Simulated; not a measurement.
**ScF3: a trial structure relaxed**

Aim: relax ScF3 from this start, LaBr3 type (P6_3/m, No. 176), and see where it ends.

Program: an electronic-structure code. Level of theory: DFT PBE, scalar-relativistic, plane waves, PAW. These are calculated values, not measurements.

## Step 1: Starting point

Symmetry: P6_3/m, No. 176, hexagonal system. The conventional cell has a = 6.453 Å, b = 6.453 Å, c = 3.656 Å, α = 90.00°, β = 90.00°, γ = 120.00°. Sc (site symmetry -6) is surrounded by 9 F at 2.51 to 2.56 Å. F (site symmetry m) has 3 Sc at 2.51 to 2.56 Å as nearest neighbours.

Structure file:

```cif
data_structure
_symmetry_space_group_name_H-M 'P 1'
_symmetry_Int_Tables_number 1
_cell_length_a 6.4533
_cell_length_b 6.4533
_cell_length_c 3.6557
_cell_angle_alpha 90.000
_cell_angle_beta 90.000
_cell_angle_gamma 120.000
_cell_volume 131.84
loop_
_atom_site_label
_atom_site_type_symbol
_atom_site_fract_x
_atom_site_fract_y
_atom_site_fract_z
_atom_site_occupancy
Sc1 Sc 0.33333 0.66667 0.25000 1
Sc2 Sc 0.66667 0.33333 0.75000 1
F1 F 0.38506 0.29878 0.25000 1
F2 F 0.08628 0.38506 0.75000 1
F3 F 0.70122 0.08628 0.25000 1
F4 F 0.61494 0.70122 0.75000 1
F5 F 0.91372 0.61494 0.25000 1
F6 F 0.29878 0.91372 0.75000 1
```

## Step 2: A first look at the start

Input file input.yaml:

```yaml
crystal:
  lattice:
    - [6.4532758967, 0.0, 0.0]
    - [-3.2266379483, 5.5887008641, 0.0]
    - [0.0, 0.0, 3.655651636]
  atoms:
    - { symbol: Sc, position: [0.3333333333, 0.6666666667, 0.25] }
    - { symbol: Sc, position: [0.6666666667, 0.3333333333, 0.75] }
    - { symbol: F, position: [0.38506, 0.29878, 0.25] }
    - { symbol: F, position: [0.08628, 0.38506, 0.75] }
    - { symbol: F, position: [0.70122, 0.08628, 0.25] }
    - { symbol: F, position: [0.61494, 0.70122, 0.75] }
    - { symbol: F, position: [0.91372, 0.61494, 0.25] }
    - { symbol: F, position: [0.29878, 0.91372, 0.75] }
basis:
  ecutwfc: 420
kpoints:
  mp_grid: { grid: [3, 3, 6] }
hamiltonian:
  xc: pbe
scf:
  occupations: { method: gaussian, width: 0.1 }
  lower_state_search: "off"
output:
  forces: true
  stress: true
  eigenvalues: true
```

Run with:

```
> dft run input.yaml --threads 1 --pin off --max-ram 2560MiB --backend cpu --events-out ev --progress --plain --runs-dir out
```

Log, shortened:

```text
[...]
SCF converged after 7 iterations
Free energy (F): -9130.848216 eV
[...]
E sigma→0 (E₀):  -9130.848216 eV
Fermi energy:    2.213118 eV
[...]
--- Forces (eV/Å), atoms counted from 1 ---
  atom   1  Sc    -0.00000000     0.00000000     0.00000000
  atom   2  Sc     0.00000000    -0.00000000     0.00000000
  atom   3  F      1.39788771     1.33381212     0.00000000
  atom   4  F     -0.45617132     1.87751233    -0.00000000
  atom   5  F     -1.85405904     0.54370021    -0.00000000
  atom   6  F     -1.39788771    -1.33381212    -0.00000000
  atom   7  F      0.45617132    -1.87751233     0.00000000
  atom   8  F      1.85405904    -0.54370021     0.00000000
[...]
--- Stress (GPa, compression-positive) ---
      -22.808166      -0.000001      -0.000000
        0.000001     -22.808166      -0.000000
       -0.000000      -0.000000     -22.703515
  P = ⅓ Tr σ = -22.7733 GPa (-227.733 kbar)
--- Band table (eV; the first three rows and the last of 12) ---
[...]
```

Run time: 4.2 s. Hardware: 1 thread of Arm Neoverse V1, shared host; peak memory 0.37 GiB.

The probe gives pressure -22.8 GPa, largest force 1.93 eV/Å, gap on this mesh 3.69 eV. With stress or forces this large, a rough relaxation on a coarse mesh goes ahead of the careful one.

## Step 3: Coarse relaxation

Edit input.yaml of step 2 so:

```diff
@@ -27 +27,6 @@
   eigenvalues: true
+relax:
+  adjacent_minimum: "off"
+  f_tol: 0.04
+  max_steps: 70
+  cell: { stress_tol: 0.4 }
```

Run with:

```
> dft run input.yaml --threads 1 --pin off --max-ram 2560MiB --backend cpu --events-out ev --progress --plain --runs-dir out
```

Log:

```text
Warning: RAYON_NUM_THREADS=1 ignored (pool sized by the plan → 1); use --threads N
Engine: dft, aarch64-unknown-linux-gnu
Pseudopotentials: kind: paw
Pseudopotential: Sc, paw, valence charge 11, recommended cutoff 420 eV (normal), Sc.paw
Pseudopotential: F, paw, valence charge 7, recommended cutoff 420 eV (normal), F.paw
Functional definition: PBE
  parameter kappa = 0.804
  parameter beta = 0.06672455060314922
  exchange = pbe_x(kappa = kappa, mu = beta*pi^2/3)
  correlation = pbe_c(beta = beta)
Crystal: 8 atoms, lattice volume = 131.843 Å³
Basis set: ecut = 420 eV, 2605 PW (Γ), exchange–correlation on 90×90×50 points (8 copies of the dense FFT grid, shifted against one another)
Bands: 40, of which v1, the nominal top of the filled ones, is band 32 counted from 1 (31 counted from 0)
Symmetry: 12 space group operations
Space group: P63/m (ITA 176), of the structure as read, at distance tolerance 5.1e-5 Å
k-points: 12 of 54
Non-local potential: Sc, projectors of the file, l = 0: 3, l = 1: 2, l = 2: 3, l = 3: 1
Non-local potential: F, projectors of the file, l = 0: 2, l = 1: 2, l = 2: 1
PAW form: soft (Blöchl's): semilocal exchange-correlation on the pseudo side does not see the compensation charge
PAW one-centre angular grid: Sc, 590 points (default); XC on 64 Gauss nodes
PAW one-centre angular grid: F, 110 points (default); XC on 64 Gauss nodes
Initial density: superposition of atomic densities (neutral atoms: chi_scale 0, normalization atom), corrected by the library's trained network
Initial wavefunctions: pseudopotential atomic-orbital guess
Functional: x = pbe(κ = 0.804, μ = 0.2195149727645171), c = pbe(β = 0.06672455060314922)
SCF iter   1: F=—  HF=-9130.845231 eV  |F-HF|=—  |Δ(HF+E_count)|=         —  Δρ=2.07e-3  dr2=3.46e-3  ethr=1.77e-3  ⟨swp⟩=4.8  Hψ=1791  notcnv=0
preconditioner: auto → Resta (q_TF=auto, 2.419 Å⁻¹)  ε∞=6.3  [insulator: Δε(μ)=3.683 eV  Ē_g=9.690 eV  σ=0.100 eV  W_gap=1.00  n_scr=32 (ndim 8)  ℏωp=22.4 eV  f_vac=0.162  D(μ)=0.00/eV (n_scr^D=0)  ε∞_Penn≈6.3]
SCF iter   2: F=—  HF=-9130.847350 eV  |F-HF|=—  |Δ(HF+E_count)|=   2.12e-3  Δρ=1.06e-3  dr2=1.02e-3  ethr=5.40e-6  ⟨swp⟩=2.0  Hψ=789  notcnv=0
SCF iter   3: F=—  HF=-9130.847902 eV  |F-HF|=—  |Δ(HF+E_count)|=   5.52e-4  Δρ=5.82e-4  dr2=3.27e-4  ethr=1.60e-6  ⟨swp⟩=2.1  Hψ=634  notcnv=0
SCF iter   4: F=—  HF=-9130.848215 eV  |F-HF|=—  |Δ(HF+E_count)|=   3.13e-4  Δρ=1.20e-4  dr2=2.80e-5  ethr=5.11e-7  ⟨swp⟩=2.9  Hψ=857  notcnv=0
SCF iter   5: F=—  HF=-9130.848218 eV  |F-HF|=—  |Δ(HF+E_count)|=   2.83e-6  Δρ=4.97e-5  dr2=3.89e-6  ethr=4.38e-8  ⟨swp⟩=2.0  Hψ=650  notcnv=0
SCF iter   6: F=—  HF=-9130.848216 eV  |F-HF|=—  |Δ(HF+E_count)|=   1.89e-6  Δρ=2.54e-5  dr2=8.70e-7  ethr=6.07e-9  ⟨swp⟩=2.0  Hψ=734  notcnv=0
SCF iter   7: F=-9130.848216 eV  HF=-9130.848216 eV  |F-HF|=3.11e-9  |Δ(HF+E_count)|=   2.01e-7  Δρ=5.11e-6  dr2=5.82e-8  ethr=1.56e-10  ⟨swp⟩=6.7  Hψ=1980  notcnv=0
SCF 1 converged in 7 iterations: F = -9130.848216 eV  dr2 = 5.82e-8
relax step   1: F+E_penalty+E_count = -9130.84821614 eV  Δ(F+E_penalty+E_count) = +0.000e0 eV  max|allowed force component| = 1.878e0 eV/Å  Δτ_max = 0.0000 Å  P = -22.773 GPa  Ω = 131.843 Å³  (7 SCF iters, dr2 threshold 1.00e-7 eV, accepted)
Crystal: 8 atoms, lattice volume = 114.406 Å³
Basis set: ecut = 420 eV, 2261 PW (Γ), exchange–correlation on 90×90×50 points (8 copies of the dense FFT grid, shifted against one another)
Initial density: handed on by an earlier stage of this run
Initial wavefunctions: those handed on with the density
iter 1 solved again at ethr=5.09e-4 eV; its pass at ethr=3.10e-3 eV (dr2=3.26e-1 eV) is discarded
SCF iter   1: F=—  HF=-9134.351103 eV  |F-HF|=—  |Δ(HF+E_count)|=         —  Δρ=2.00e-2  dr2=3.24e-1  ethr=5.09e-4  ⟨swp⟩=1.1  Hψ=2409  notcnv=0
preconditioner: auto → Resta (q_TF=auto, 2.477 Å⁻¹)  ε∞=4.2  [insulator: Δε(μ)=4.345 eV  Ē_g=15.010 eV  σ=0.100 eV  W_gap=1.00  n_scr=32 (ndim 8)  ℏωp=26.9 eV  f_vac=0.157  D(μ)=0.00/eV (n_scr^D=0)  ε∞_Penn≈4.2]
SCF iter   2: F=—  HF=-9134.282306 eV  |F-HF|=—  |Δ(HF+E_count)|=   6.88e-2  Δρ=1.03e-2  dr2=6.12e-2  ethr=5.07e-4  ⟨swp⟩=2.0  Hψ=753  notcnv=0
SCF iter   3: F=—  HF=-9134.272969 eV  |F-HF|=—  |Δ(HF+E_count)|=   9.34e-3  Δρ=4.14e-3  dr2=2.39e-2  ethr=9.56e-5  ⟨swp⟩=2.0  Hψ=830  notcnv=0
SCF iter   4: F=—  HF=-9134.269456 eV  |F-HF|=—  |Δ(HF+E_count)|=   3.51e-3  Δρ=1.25e-3  dr2=2.82e-3  ethr=3.74e-5  ⟨swp⟩=2.0  Hψ=622  notcnv=0
SCF iter   5: F=—  HF=-9134.269205 eV  |F-HF|=—  |Δ(HF+E_count)|=   2.51e-4  Δρ=3.11e-4  dr2=1.82e-4  ethr=4.41e-6  ⟨swp⟩=2.0  Hψ=696  notcnv=0
SCF iter   6: F=—  HF=-9134.269232 eV  |F-HF|=—  |Δ(HF+E_count)|=   2.65e-5  Δρ=9.15e-5  dr2=1.80e-5  ethr=2.84e-7  ⟨swp⟩=2.0  Hψ=686  notcnv=0
SCF iter   7: F=—  HF=-9134.269230 eV  |F-HF|=—  |Δ(HF+E_count)|=   1.25e-6  Δρ=2.68e-5  dr2=1.12e-6  ethr=2.82e-8  ⟨swp⟩=2.0  Hψ=653  notcnv=0
SCF iter   8: F=-9134.269231 eV  HF=-9134.269231 eV  |F-HF|=3.57e-9  |Δ(HF+E_count)|=   6.50e-7  Δρ=7.53e-6  dr2=5.34e-8  ethr=1.25e-9  ⟨swp⟩=5.8  Hψ=1838  notcnv=0
SCF 2 converged in 8 iterations: F = -9134.269231 eV  dr2 = 5.34e-8
relax step   2: F+E_penalty+E_count = -9134.26923097 eV  Δ(F+E_penalty+E_count) = -3.421e0 eV  max|allowed force component| = 8.922e-1 eV/Å  Δτ_max = 0.1329 Å  P = -16.570 GPa  Ω = 114.406 Å³  energy of the carried Pulay correction = +6.437e-2 eV  (8 SCF iters, dr2 threshold 8.00e-7 eV, accepted)
Crystal: 8 atoms, lattice volume = 101.035 Å³
Basis set: ecut = 420 eV, 2003 PW (Γ), exchange–correlation on 90×90×50 points (8 copies of the dense FFT grid, shifted against one another)
iter 1 solved again at ethr=3.48e-4 eV; its pass at ethr=3.10e-3 eV (dr2=2.23e-1 eV) is discarded
SCF iter   1: F=—  HF=-9135.569912 eV  |F-HF|=—  |Δ(HF+E_count)|=         —  Δρ=1.12e-2  dr2=2.24e-1  ethr=3.48e-4  ⟨swp⟩=1.3  Hψ=2356  notcnv=0
preconditioner: auto → Resta (q_TF=auto, 2.528 Å⁻¹)  ε∞=4.2  [insulator: Δε(μ)=5.105 eV  Ē_g=16.012 eV  σ=0.100 eV  W_gap=1.00  n_scr=32 (ndim 8)  ℏωp=28.6 eV  f_vac=0.155  D(μ)=0.00/eV (n_scr^D=0)  ε∞_Penn≈4.2]
SCF iter   2: F=—  HF=-9135.510164 eV  |F-HF|=—  |Δ(HF+E_count)|=   5.97e-2  Δρ=6.38e-3  dr2=5.17e-2  ethr=3.48e-4  ⟨swp⟩=2.0  Hψ=754  notcnv=0
SCF iter   3: F=—  HF=-9135.495262 eV  |F-HF|=—  |Δ(HF+E_count)|=   1.49e-2  Δρ=3.18e-3  dr2=1.48e-2  ethr=8.08e-5  ⟨swp⟩=2.0  Hψ=702  notcnv=0
SCF iter   4: F=—  HF=-9135.491925 eV  |F-HF|=—  |Δ(HF+E_count)|=   3.34e-3  Δρ=9.37e-4  dr2=1.80e-3  ethr=2.31e-5  ⟨swp⟩=2.0  Hψ=611  notcnv=0
SCF iter   5: F=—  HF=-9135.491772 eV  |F-HF|=—  |Δ(HF+E_count)|=   1.53e-4  Δρ=2.75e-4  dr2=1.40e-4  ethr=2.82e-6  ⟨swp⟩=2.0  Hψ=696  notcnv=0
SCF iter   6: F=—  HF=-9135.491786 eV  |F-HF|=—  |Δ(HF+E_count)|=   1.40e-5  Δρ=9.28e-5  dr2=9.97e-6  ethr=2.18e-7  ⟨swp⟩=2.1  Hψ=697  notcnv=0
SCF iter   7: F=-9135.491789 eV  HF=-9135.491789 eV  |F-HF|=2.05e-7  |Δ(HF+E_count)|=   2.21e-6  Δρ=1.96e-5  dr2=3.75e-7  ethr=1.25e-9  ⟨swp⟩=4.6  Hψ=2193  notcnv=0
SCF 3 converged in 7 iterations: F = -9135.491789 eV  dr2 = 3.75e-7
relax step   3: F+E_penalty+E_count = -9135.49178884 eV  Δ(F+E_penalty+E_count) = -1.223e0 eV  max|allowed force component| = 5.930e-2 eV/Å  Δτ_max = 0.0449 Å  P = -6.183 GPa  Ω = 101.035 Å³  energy of the carried Pulay correction = +1.203e-1 eV  (7 SCF iters, dr2 threshold 8.00e-7 eV, accepted)
[... from here on, the SCF cycles and remarks between the steps are left out ...]
relax step   4: F+E_penalty+E_count = -9135.66696795 eV  Δ(F+E_penalty+E_count) = -1.752e-1 eV  max|allowed force component| = 9.069e-2 eV/Å  Δτ_max = 0.0617 Å  P = +3.509 GPa  Ω = 90.224 Å³  energy of the carried Pulay correction = +1.704e-1 eV  (7 SCF iters, dr2 threshold 8.00e-7 eV, accepted)
relax step   5: F+E_penalty+E_count = -9135.68755834 eV  Δ(F+E_penalty+E_count) = -2.059e-2 eV  max|allowed force component| = 5.052e-2 eV/Å  Δτ_max = 0.0118 Å  P = -0.415 GPa  Ω = 93.228 Å³  energy of the carried Pulay correction = +1.560e-1 eV  (6 SCF iters, dr2 threshold 8.00e-7 eV, accepted)
relax step   6: F+E_penalty+E_count = -9135.69410925 eV  Δ(F+E_penalty+E_count) = -6.551e-3 eV  max|allowed force component| = 4.745e-2 eV/Å  Δτ_max = 0.0062 Å  P = -0.225 GPa  Ω = 92.795 Å³  energy of the carried Pulay correction = +1.581e-1 eV  (5 SCF iters, dr2 threshold 8.00e-7 eV, accepted)
relax step   7: F+E_penalty+E_count = -9135.70997540 eV  Δ(F+E_penalty+E_count) = -1.587e-2 eV  max|allowed force component| = 3.393e-2 eV/Å  Δτ_max = 0.0368 Å  P = +0.821 GPa  Ω = 91.034 Å³  energy of the carried Pulay correction = +1.665e-1 eV  (6 SCF iters, dr2 threshold 6.33e-7 eV, accepted)
relax step   8: F+E_penalty+E_count = -9135.70866042 eV  Δ(F+E_penalty+E_count) = +1.315e-3 eV  max|allowed force component| = 6.471e-4 eV/Å  Δτ_max = 0.0079 Å  P = +0.013 GPa  Ω = 91.790 Å³  energy of the carried Pulay correction = +1.629e-1 eV  (5 SCF iters, dr2 threshold 8.00e-7 eV, accepted)
relax step   9: F+E_penalty+E_count = -9135.67894557 eV  Δ(F+E_penalty+E_count) = +2.971e-2 eV  max|allowed force component| = 1.517e-3 eV/Å  Δτ_max = 0.0000 Å  P = -0.730 GPa  Ω = 91.790 Å³  stress off target by 7.67e-1 GPa  SCF on the basis re-selected at this cell (its energy is not comparable with the rows above)  (6 SCF iters)
relax step  10: F+E_penalty+E_count = -9135.68445704 eV  Δ(F+E_penalty+E_count) = -5.511e-3 eV  max|allowed force component| = 1.424e-2 eV/Å  Δτ_max = 0.0074 Å  P = +0.063 GPa  Ω = 90.964 Å³  energy of the carried Pulay correction = +4.137e-3 eV  (5 SCF iters, dr2 threshold 8.00e-7 eV, accepted)
iter 1 solved again at ethr=2.03e-8 eV; its pass at ethr=3.10e-3 eV (dr2=1.30e-5 eV) is discarded
SCF iter   1: F=—  HF=-9135.681174 eV  |F-HF|=—  |Δ(HF+E_count)|=         —  Δρ=1.06e-4  dr2=2.02e-6  ethr=2.03e-8  ⟨swp⟩=4.1  Hψ=3303  notcnv=0
preconditioner: auto → Resta (q_TF=auto, 2.573 Å⁻¹)  ε∞=4.2  [insulator: Δε(μ)=6.049 eV  Ē_g=16.799 eV  σ=0.100 eV  W_gap=1.00  n_scr=26 (ndim 8)  ℏωp=30.2 eV  f_vac=0.133  D(μ)=0.00/eV (n_scr^D=0)  ε∞_Penn≈4.2]
SCF iter   2: F=—  HF=-9135.681079 eV  |F-HF|=—  |Δ(HF+E_count)|=   9.45e-5  Δρ=4.54e-5  dr2=6.55e-7  ethr=3.15e-9  ⟨swp⟩=2.0  Hψ=768  notcnv=0
SCF iter   3: F=—  HF=-9135.681079 eV  |F-HF|=—  |Δ(HF+E_count)|=   3.21e-7  Δρ=2.07e-5  dr2=1.67e-7  ethr=1.02e-9  ⟨swp⟩=2.2  Hψ=594  notcnv=0
SCF iter   4: F=—  HF=-9135.681079 eV  |F-HF|=—  |Δ(HF+E_count)|=   1.02e-7  Δρ=2.93e-6  dr2=2.53e-8  ethr=2.61e-10  ⟨swp⟩=2.6  Hψ=756  notcnv=0
SCF iter   5: F=-9135.681079 eV  HF=-9135.681079 eV  |F-HF|=1.84e-10  |Δ(HF+E_count)|=   6.48e-9  Δρ=8.27e-7  dr2=9.78e-10  ethr=8.00e-12  ⟨swp⟩=2.9  Hψ=1691  notcnv=0
SCF 11 converged in 5 iterations: F = -9135.681079 eV  dr2 = 9.78e-10
relax step  11: F+E_penalty+E_count = -9135.68107944 eV  Δ(F+E_penalty+E_count) = +3.378e-3 eV  max|allowed force component| = 1.432e-2 eV/Å  Δτ_max = 0.0000 Å  P = -0.017 GPa  Ω = 90.964 Å³  stress off target by 1.06e-1 GPa  SCF on the basis re-selected at this cell (its energy is not comparable with the rows above)  (5 SCF iters)
basis re-selected at this cell: Δ(F+E_penalty+E_count) = +3.378e-3 eV, ΔP = -0.080 GPa vs the last step (what re-selecting the basis moved, of the pressure what is left beyond the Pulay correction that the steps carried, after the strain that the cell walked since its last selection, with what the two solves' SCF thresholds leave and, on support functions, any second-order correction that the steps lacked; it is no measure of the basis error at this ecutwfc). This SCF's stress stands 1.06e-1 GPa from its target on what of the cell is left free (relax.cell.stress_tol is 4.00e-1 GPa) and its largest allowed force component is 1.43e-2 eV/Å (relax.f_tol is 4.00e-2 eV/Å): within both
SCF converged after 5 iterations
Free energy (F): -9135.681079 eV
Harris-Foulkes:  -9135.681079 eV  (|F-HF|=1.84e-10)
Internal energy: -9135.681079 eV  (E = F + TS)
E sigma→0 (E₀):  -9135.681079 eV
Fermi energy:    6.928349 eV
--- Per-component energies (eV) ---
  E_band       = -544.672989
  E_kinetic    = 1764.225959
  E_local      = -5303.631430  (includes V_loc(G=0)·N_el)
  E_nonlocal   = 592.685428
  E_hartree    = 1950.472111
  E_xc         = -691.766182
  E_vxc        = -877.753585  (∫ρ·V_xc dr)
  E_paw        = -3109.458715  (= ΣΔE_a)
  E_vpaw       = -621.154657  (= ΣTr[D̂ρ^β])
  E_aug_tail   = 0.012306  (compensation charges beyond the density's cutoff)
  E_ewald      = -4338.220557
  E_smearing   = -0.000000  (= −TS)
  E_closure    = -0.000000  (closes the sum)
  Σ components = -9135.681079   (vs F -9135.681079, Δ=0.00e0)
--- Forces (eV/Å), atoms counted from 1 ---
  atom   1  Sc    -0.00000000     0.00000000     0.00000000
  atom   2  Sc     0.00000000    -0.00000000    -0.00000000
  atom   3  F     -0.00565827     0.01327374    -0.00000000
  atom   4  F     -0.01432453     0.00173666    -0.00000000
  atom   5  F     -0.00866626    -0.01153708    -0.00000000
  atom   6  F      0.00565827    -0.01327374     0.00000000
  atom   7  F      0.01432453    -0.00173666     0.00000000
  atom   8  F      0.00866626     0.01153708     0.00000000
  max |Σ_I F_I| component: 1.73e-18 eV/Å
--- Stress (GPa, compression-positive) ---
        0.027390       0.000000      -0.000000
       -0.000000       0.027390       0.000000
       -0.000000      -0.000000      -0.105749
  P = ⅓ Tr σ = -0.0170 GPa (-0.170 kbar)
--- Band table (eV; the first three rows and the last of 12) ---
  k-point 0: bands = ["-43.0234", "-43.0006", "-21.8387", "-21.8387", "-21.5870", "-21.5870", "-21.5048", "-21.4628", "-17.1085", "-15.9156", "-15.8501", "-15.8501", "-15.8005", "-15.8005", "0.2819", "0.7563", "1.1684", "1.1684", "1.4646", "1.5709", "1.5709", "2.0514", "2.0514", "2.3757", "2.4540", "2.4540", "3.0997", "3.0997", "3.6202", "3.6373", "3.7374", "3.7374", "9.9657", "10.0147", "10.0147", "10.7460", "10.7460", "10.8648", "10.8648", "11.0582"]
  k-point 1: bands = ["-43.0167", "-42.9969", "-21.7967", "-21.7967", "-21.6163", "-21.5909", "-21.5771", "-21.5771", "-16.9024", "-15.8853", "-15.8853", "-15.8685", "-15.8439", "-15.8439", "0.3561", "0.9324", "1.0801", "1.0801", "1.1074", "1.1074", "1.5330", "2.3816", "2.4008", "2.4008", "2.5629", "2.5629", "3.1800", "3.1800", "3.2939", "3.5894", "3.6674", "3.6674", "10.0268", "10.0268", "10.0280", "10.6355", "10.6355", "10.9913", "11.0406", "11.0406"]
  k-point 2: bands = ["-43.0021", "-42.9907", "-21.8285", "-21.8235", "-21.6983", "-21.6983", "-21.5696", "-21.5696", "-16.4508", "-15.9554", "-15.9554", "-15.9334", "-15.9334", "-15.8499", "0.5790", "0.7316", "0.7316", "0.9305", "0.9305", "1.2320", "1.7422", "2.1351", "2.3853", "2.3853", "2.7548", "2.7548", "2.9732", "3.3593", "3.3593", "3.4167", "3.6309", "3.6309", "10.2090", "10.2090", "10.2159", "10.7042", "10.7042", "10.7920", "11.0514", "11.0514"]
  k-point 11: bands = ["-42.9912", "-42.9912", "-21.9831", "-21.9831", "-21.6101", "-21.6101", "-21.5492", "-21.5492", "-16.0895", "-16.0895", "-15.9915", "-15.9915", "-15.9206", "-15.9206", "0.3509", "0.3509", "0.7146", "0.7146", "1.0749", "1.0749", "2.2396", "2.2396", "2.2805", "2.2805", "2.5217", "2.5217", "3.3026", "3.3026", "3.5475", "3.5475", "3.7316", "3.7316", "10.3260", "10.3260", "10.5192", "10.5192", "10.7900", "10.7900", "11.0468", "11.0468"]
--- Relaxed structure (9 steps of the walk, 9 accepted, 2 SCFs on fresh bases) ---
  F+E_penalty+E_count = -9135.68107944 eV   max|allowed force component| = 1.432e-2 eV/Å   (the final SCF, on the basis selected at the relaxed cell)
  cell:  # Å, volume = 90.9645 Å³
    - [5.622606736406205, -2.5151708462793457e-11, -5.2504921114185637e-17]
    - [-2.8113033681813206, 4.869320269229864, 2.6252460556889403e-17]
    - [-2.9742986948460067e-17, -1.0420946660613878e-32, 3.322506060179971]
  atoms:
    - { symbol: Sc, position: [0.3333333333333333, 0.6666666666666669, 0.25] }
    - { symbol: Sc, position: [0.6666666666666667, 0.3333333333333333, 0.7500000000000001] }
    - { symbol: F, position: [0.40175252160046243, 0.31669416024908476, 0.25] }
    - { symbol: F, position: [0.0850583613513776, 0.4017525216004623, 0.7500000000000001] }
    - { symbol: F, position: [0.6833058397509153, 0.08505836135137769, 0.25] }
    - { symbol: F, position: [0.5982474783995377, 0.6833058397509153, 0.7500000000000001] }
    - { symbol: F, position: [0.9149416386486223, 0.5982474783995378, 0.25] }
    - { symbol: F, position: [0.3166941602490848, 0.9149416386486225, 0.7500000000000001] }
```

Run time: 46 s. Hardware: 1 thread of Arm Neoverse V1, shared host; peak memory 0.39 GiB.

Step by step:

```
step  E - E(step 1) (eV/cell)  largest force component (eV/Å)  pressure (GPa)  volume (Å³)
   1                   0.0000                          1.8775          -22.77       131.84
   2                  -3.4210                          0.8922          -16.57       114.41
   3                  -4.6436                          0.0593           -6.18       101.03
   4                  -4.8188                          0.0907            3.51        90.22
   5                  -4.8393                          0.0505           -0.42        93.23
   6                  -4.8459                          0.0475           -0.23        92.79
   7                  -4.8618                          0.0339            0.82        91.03
   8                  -4.8604                          0.0006            0.01        91.79
   9                  -4.8307                          0.0015           -0.73        91.79
  10                  -4.8362                          0.0142            0.06        90.96
  11                  -4.8329                          0.0143           -0.02        90.96
```

Step 1 is the start. Steps 9, 11 each repeat the geometry before them on a plane-wave basis chosen anew, so the energy can jump there without any move.

|  | before | after | change |
| --- | --- | --- | --- |
| a (Å) | 6.453 | 5.623 | -12.9 % |
| b (Å) | 6.453 | 5.623 | -12.9 % |
| c (Å) | 3.656 | 3.323 | -9.1 % |
| volume (Å³/atom) | 16.48 | 11.37 | -31.0 % |
| shortest distance (Å) | 2.508 | 2.186 | -12.8 % |
| space group (0.01 Å) | P6_3/m | P6_3/m | same |

Forces and stress were held to the start's 12 operations: a distortion of lower symmetry was not tested.

[end of part 1 of 2]
